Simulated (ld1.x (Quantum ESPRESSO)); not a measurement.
# Pseudopotential generation for Eu: TM, PBE

Aim: build the potential from the settings below, then test how well it stands in for the atom: other configurations, scattering, ghost states and the plane-wave cutoff that it needs.

The numbers are computed with ld1.x (Quantum ESPRESSO) 7.5 (PBE, scalar-relativistic, spin-unpolarised reference atom).

## (1) The atom and the settings

Typed settings, in words:

```json
{
 "element": "europium (Eu, Z = 63)",
 "type": "norm-conserving Troullier–Martins (Kleinman–Bylander form)",
 "frozen core": "[Xe]",
 "valence charge": "9",
 "reference configuration": "4f7 5d0 6s2 6p0",
 "partial waves": "6s (bound): rc 3.95 bohr; 6p (bound, empty): rc 4.20 bohr; 4f (bound): rc 0.85 bohr; 5d (bound, empty): rc 3.85 bohr",
 "local potential": "the d channel",
 "core correction": "not asked for"
}
```

The nodes and maxima of the atom's own shells, from an earlier all-electron run, set the scale for the radii.

All-electron outer shells of the reference configuration (PBE, scalar-relativistic, ld1.x):

```json
{"shell": "5s", "level (eV)": "-44.66", "outermost node (bohr)": "0.67", "outermost maximum (bohr)": "1.23"}
{"shell": "5p", "level (eV)": "-23.77", "outermost node (bohr)": "0.72", "outermost maximum (bohr)": "1.41"}
{"shell": "6s", "level (eV)": "-3.62", "outermost node (bohr)": "1.67", "outermost maximum (bohr)": "3.60"}
{"shell": "4f", "level (eV)": "-2.72", "outermost node (bohr)": "–", "outermost maximum (bohr)": "0.60"}
{"shell": "5d", "level (eV)": "-1.56", "outermost node (bohr)": "0.82", "outermost maximum (bohr)": "2.16"}
{"shell": "6p", "level (eV)": "-1.20", "outermost node (bohr)": "2.02", "outermost maximum (bohr)": "4.93"}
```

## (2) The generation run

Contents of Eu.in:

```
 &input
   title='Eu', zed=63., rel=1, dft='PBE', iswitch=3,
   config='[Xe] 4f7 5d0 6s2 6p0',
   nld=4, rlderiv=4.55, eminld=-2.0, emaxld=5.0, deld=0.02
 /
 &inputp
   pseudotype=2, tm=.true., lloc=2,
   nlcc=.false.,
   file_pseudopw='Eu.UPF', file_wfcaegen='ae.wfc', file_wfcncgen='nc.wfc', file_beta='beta', file_chi='chi'
 /
4
6S  1  0   2.00   0.00  3.95  3.95  0.0
6P  2  1   0.00   0.00  4.20  4.20  0.0
4F  4  3   7.00   0.00  0.85  0.85  0.0
5D  3  2   0.00   0.00  3.85  3.85  0.0
 &test
   configts(1)='4f7 5d0 6s2 6p0'
 /
```

Command:

```bash
ld1.x < Eu.in > Eu.out
```

The output, Eu.out (without the banner and most projector matrices):

```text
     Program LD1 v.7.5
     --------------------------- All-electron run ----------------------------

     Eu
     scalar relativistic calculation

     atomic number is 63.00
     dft =PBE   lsd =0 sic =0 latt =0  beta=0.20 tr2=1.0E-14
     Exchange-correlation= PBE
                           (   1   4   3   4   0   0   0)
     mesh =1261 r(mesh) = 100.16965 a.u. xmin = -7.00 dx = 0.01250
     1 Ry =  13.60569312 eV, c = 137.03599908

     n l     nl                  e(Ry)          e(Ha)          e(eV)
     1 0     1S 1( 2.00)     -3555.2366     -1777.6183    -48371.4578
     2 0     2S 1( 2.00)      -583.8115      -291.9057     -7943.1601
     2 1     2P 1( 6.00)      -520.1192      -260.0596     -7076.5819
     3 0     3S 1( 2.00)      -128.4701       -64.2351     -1747.9252
     3 1     3P 1( 6.00)      -108.6520       -54.3260     -1478.2859
     4 0     4S 1( 2.00)       -25.5039       -12.7520      -346.9986
     4 1     4P 1( 6.00)       -18.9862        -9.4931      -258.3200
     3 2     3D 1(10.00)       -82.1721       -41.0860     -1118.0082
     5 0     5S 1( 2.00)        -3.2828        -1.6414       -44.6643
     5 1     5P 1( 6.00)        -1.7473        -0.8736       -23.7732
     4 2     4D 1(10.00)        -9.9095        -4.9548      -134.8257
     4 3     4F 1( 7.00)        -0.1997        -0.0998        -2.7164
     5 2     5D 1( 0.00)        -0.1144        -0.0572        -1.5568
     6 0     6S 1( 2.00)        -0.2663        -0.1331        -3.6227
     6 1     6P 1( 0.00)        -0.0879        -0.0440        -1.1962

     final scf error:  7.6E-16 reached in  30 iterations

     Etot =  -21688.134433 Ry,  -10844.067217 Ha, -295082.101508 eV

     Ekin =   23237.148930 Ry,   11618.574465 Ha,  316157.517392 eV
     Encl =  -52865.583343 Ry,  -26432.791672 Ha, -719272.903739 eV
     Eh   =    8424.299131 Ry,    4212.149565 Ha,  114618.428746 eV
     Exc  =    -483.999150 Ry,    -241.999575 Ha,   -6585.143907 eV

     normalization and overlap integrals

     s(1S/1S) =  1.000000  <r> =   0.0223  <r2> =    0.0007  r(max) =   0.0142
     s(2S/2S) =  1.000000  <r> =   0.0951  <r2> =    0.0107  r(max) =   0.0806
     s(2P/2P) =  1.000000  <r> =   0.0839  <r2> =    0.0086  r(max) =   0.0652
     s(3S/3S) =  1.000000  <r> =   0.2495  <r2> =    0.0711  r(max) =   0.2275
     s(3P/3P) =  1.000000  <r> =   0.2480  <r2> =    0.0713  r(max) =   0.2247
     s(4S/4S) =  1.000000  <r> =   0.5660  <r2> =    0.3615  r(max) =   0.5256
     s(4P/4P) =  1.000000  <r> =   0.5994  <r2> =    0.4086  r(max) =   0.5526
     s(3D/3D) =  1.000000  <r> =   0.2259  <r2> =    0.0600  r(max) =   0.1839
     s(5S/5S) =  1.000000  <r> =   1.3808  <r2> =    2.1470  r(max) =   1.2298
     s(5P/5P) =  1.000000  <r> =   1.6302  <r2> =    3.0277  r(max) =   1.4111
     s(4D/4D) =  1.000000  <r> =   0.6541  <r2> =    0.4967  r(max) =   0.5737
     s(4F/4F) =  1.000000  <r> =   0.9778  <r2> =    1.3493  r(max) =   0.5956
     s(5D/5D) =  1.000000  <r> =   3.3753  <r2> =   14.4915  r(max) =   2.1584
     s(6S/6S) =  1.000000  <r> =   4.2666  <r2> =   20.7166  r(max) =   3.6034
     s(6P/6P) =  1.000000  <r> =   6.0331  <r2> =   41.9713  r(max) =   4.9252

     ------------------------ End of All-electron run ------------------------

     --------------------- Generating NC pseudopotential ---------------------

      Generating local pot.: lloc=2, matching radius rcloc =   3.8500

      Wfc   6S  rcut= 3.982  Using Troullier-Martins method

      Wfc   6P  rcut= 4.187  Using Troullier-Martins method

      Wfc   4F  rcut= 0.845  Using Troullier-Martins method

     ------------------- End of pseudopotential generation -------------------

     [... the all-electron block is printed once more ...]


     Computing logarithmic derivative in   4.54094
     Computing logarithmic derivative in   4.54094
     Computing the partial wave expansion
     R is outside the sphere for l=    0 j= 0.00
     R is outside the sphere for l=    1 j= 0.00
       no projector for channel:   2
     R is outside the sphere for l=    3 j= 0.00

     ---------------------- Testing the pseudopotential ----------------------

     Eu
     scalar relativistic calculation

     atomic number is 63.00   valence charge is  9.00
     dft =PBE   lsd =0 sic =0 latt =0  beta=0.20 tr2=1.0E-14
     mesh =1261 r(mesh) = 100.16965 xmin = -7.00 dx = 0.01250

     n l     nl             e AE (Ry)        e PS (Ry)    De AE-PS (Ry)
     4 3     4F   1( 7.00)       -0.19965       -0.19933       -0.00032
     3 2     5D   1( 0.00)       -0.11443       -0.11443        0.00000
     1 0     6S   1( 2.00)       -0.26626       -0.26626        0.00000
     2 1     6P   1( 0.00)       -0.08792       -0.08792       -0.00000

     eps = 7.8E-15  iter = 53

     Etot =  -21688.134433 Ry,  -10844.067217 Ha, -295082.101508 eV
     Etotps =   -54.704657 Ry,     -27.352329 Ha,    -744.294782 eV

     Ekin =     222.960036 Ry,     111.480018 Ha,    3033.525833 eV
     Encl =    -131.028438 Ry,     -65.514219 Ha,   -1782.732713 eV
     Ehrt =      55.959567 Ry,      27.979784 Ha,     761.368700 eV
     Ecxc =     -10.896522 Ry,      -5.448261 Ha,    -148.254736 eV
     Epseu=    -191.699301 Ry,     -95.849651 Ha,   -2608.201867 eV

     ---------------------- End of pseudopotential test ----------------------
```

Run time: 2.2 s. Hardware: 1 thread of Neoverse-V2, shared host. (Generation and the later configuration tests together.)

Partial waves on a coarse radial grid (AE all-electron, PS pseudo):

```csv
r (bohr),6p AE,6p PS
0.210,-0.0599,0.0013
0.420,0.0951,0.0051
0.630,0.0455,0.0115
0.840,-0.0777,0.0207
1.050,-0.1573,0.0326
1.260,-0.1779,0.0474
1.470,-0.1544,0.0653
1.680,-0.1045,0.0863
1.890,-0.0418,0.1106
2.100,0.0247,0.1380
2.310,0.0899,0.1683
2.520,0.1509,0.2011
2.730,0.2062,0.2356
2.940,0.2555,0.2708
3.150,0.2985,0.3055
3.360,0.3356,0.3382
3.570,0.3670,0.3677
3.780,0.3928,0.3929
3.990,0.4132,0.4132
4.200,0.4287,0.4287
4.410,0.4395,0.4395
4.620,0.4462,0.4462
4.830,0.4491,0.4491
5.040,0.4487,0.4487
5.250,0.4455,0.4455
5.460,0.4400,0.4400
```

[end of part 1 of 2]
